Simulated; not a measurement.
# TaP3: one candidate structure, part 2 of 2

Aim: relax TaP3 from this start, Cu3Au (L1_2) type (Pm-3m, No. 221), and see where it ends.

DFT PBE, scalar-relativistic, plane waves, PAW.

## (4) The relaxation

File input.yaml:

```yaml
crystal:
  lattice:
    - [3.9139895366, 0.0, 0.0]
    - [0.0, 3.9139895366, 0.0]
    - [0.0, 0.0, 3.9139895366]
  atoms:
    - { symbol: Ta, position: [0.0, 0.0, 0.0] }
    - { symbol: P, position: [0.0, 0.5, 0.5] }
    - { symbol: P, position: [0.5, 0.0, 0.5] }
    - { symbol: P, position: [0.5, 0.5, 0.0] }
basis:
  ecutwfc: 420
kpoints:
  mp_grid: { grid: [12, 12, 12] }
hamiltonian:
  xc: pbe
scf:
  occupations: { method: gaussian, width: 0.1 }
output:
  forces: true
  stress: true
  eigenvalues: true
relax:
  adjacent_minimum: "off"
  f_tol: 0.01
  max_steps: 80
  cell: { stress_tol: 0.05 }
```

Run with:

```sh
dft run input.yaml --threads 1 --pin off --max-ram 2560MiB --backend cpu --events-out ev --progress --plain --runs-dir out
```

Output, cut to the lines that bear on the results:

```text
Warning: RAYON_NUM_THREADS=1 ignored (pool sized by the plan → 1); use --threads N
[...]
Pseudopotentials: kind: paw
Pseudopotential: Ta, paw, valence charge 13, recommended cutoff 420 eV (normal), Ta.paw
Pseudopotential: P, paw, valence charge 5, recommended cutoff 420 eV (normal), P.paw
Functional definition: PBE
[...]
Crystal: 4 atoms, lattice volume = 59.960 Å³
Basis set: ecut = 420 eV, 1189 PW (Γ), exchange–correlation on 54×54×54 points (8 copies of the dense FFT grid, shifted against one another)
Bands: 18, of which v1, the nominal top of the filled ones, is band 14 counted from 1 (13 counted from 0)
Symmetry: 48 space group operations
Space group: Pm-3m (ITA 221), of the structure as read, at distance tolerance 3.9e-5 Å
k-points: 84 of 1728
[...]
SCF iter   1: F=—  HF=-12197.580659 eV  |F-HF|=—  |Δ(HF+E_count)|=         —  Δρ=6.78e-3  dr2=7.10e-2  ethr=1.77e-3  ⟨swp⟩=5.8  Hψ=17625  notcnv=0
[...]
       -0.000000      -0.000747      -0.000000
       -0.000000      -0.000000      -0.000747
  P = ⅓ Tr σ = -0.0007 GPa (-0.007 kbar)
--- Band table (eV; the first three rows and the last of 84) ---
[... band rows left out ...]
[...]
--- Relaxed structure (3 steps of the walk, 3 accepted, 1 SCFs on fresh bases) ---
  F+E_penalty+E_count = -12197.57119694 eV   max|allowed force component| = 7.363e-30 eV/Å   (the final SCF, on the basis selected at the relaxed cell)
  cell:  # Å, volume = 59.8758 Å³
    - [3.91216342929334, -1.2712579572692765e-34, 6.419766481290786e-35]
    - [-9.502696332047372e-35, 3.91216342929334, 6.419766481290786e-35]
    - [0.0, 6.419766481290786e-35, 3.91216342929334]
  atoms:
    - { symbol: Ta, position: [-4.459322120767013e-35, -2.255289348433678e-35, -5.125657610072743e-37] }
    - { symbol: P, position: [6.663354893093315e-36, 0.49999999999999994, 0.49999999999999994] }
    - { symbol: P, position: [0.49999999999999994, 6.150789132091776e-36, 0.49999999999999994] }
    - { symbol: P, position: [0.49999999999999994, 0.49999999999999994, 1.5376972830228685e-36] }
```

Wall time 32 s (1 thread of Arm Neoverse V1, shared host); peak memory 0.39 GiB.

Step by step:

| step | energy from step 1 (eV/cell) | largest force component (eV/Å) | pressure (GPa) | volume (Å³) |
| --- | --- | --- | --- | --- |
| 1 | 0.0000 | 0.0000 | -0.18 | 59.96 |
| 2 | -0.0001 | 0.0000 | 0.06 | 59.85 |
| 3 | -0.0001 | 0.0000 | 0.00 | 59.88 |
| 4 | -0.0001 | 0.0000 | 0.00 | 59.88 |

Step 1 is the start. Step 4 repeats the geometry before it on a plane-wave basis chosen anew for that cell, so its energy need not be comparable with the rows above.

|  | before | after | change |
| --- | --- | --- | --- |
| a (Å) | 3.914 | 3.912 | 0.0 % |
| b (Å) | 3.914 | 3.912 | 0.0 % |
| c (Å) | 3.914 | 3.912 | 0.0 % |
| volume (Å³/atom) | 14.99 | 14.97 | -0.1 % |
| shortest distance (Å) | 2.768 | 2.766 | 0.0 % |
| space group (0.01 Å) | Pm-3m | Pm-3m | same |

Forces and stress were held to the start's 48 operations: a distortion of lower symmetry was not tested.

## (5) Results

This closing draws on all 2 parts. Changes of volume or cell count from the first structure of part 1.

Formation energies count from the elements, computed with the same settings in runs not shown here.

```
                          quantity                                                                      value
                              cell  a = 3.912 Å, b = 3.912 Å, c = 3.912 Å, α = 90.00°, β = 90.00°, γ = 90.00°
                       space group                                                            Pm-3m (No. 221)
                            volume                                                              14.97 Å³/atom
                   gap on the mesh                                                               none (metal)
formation energy from the elements                                                             +0.427 eV/atom
```

What this shows: The space group stayed Pm-3m, and from the first guess the volume went from 16.71 to 14.97 Å³/atom. The formation energy of +0.43 eV/atom is positive, so the elements lie lower than this structure; another structure of the compound can lie lower. Spin-orbit coupling is left out for Ta.
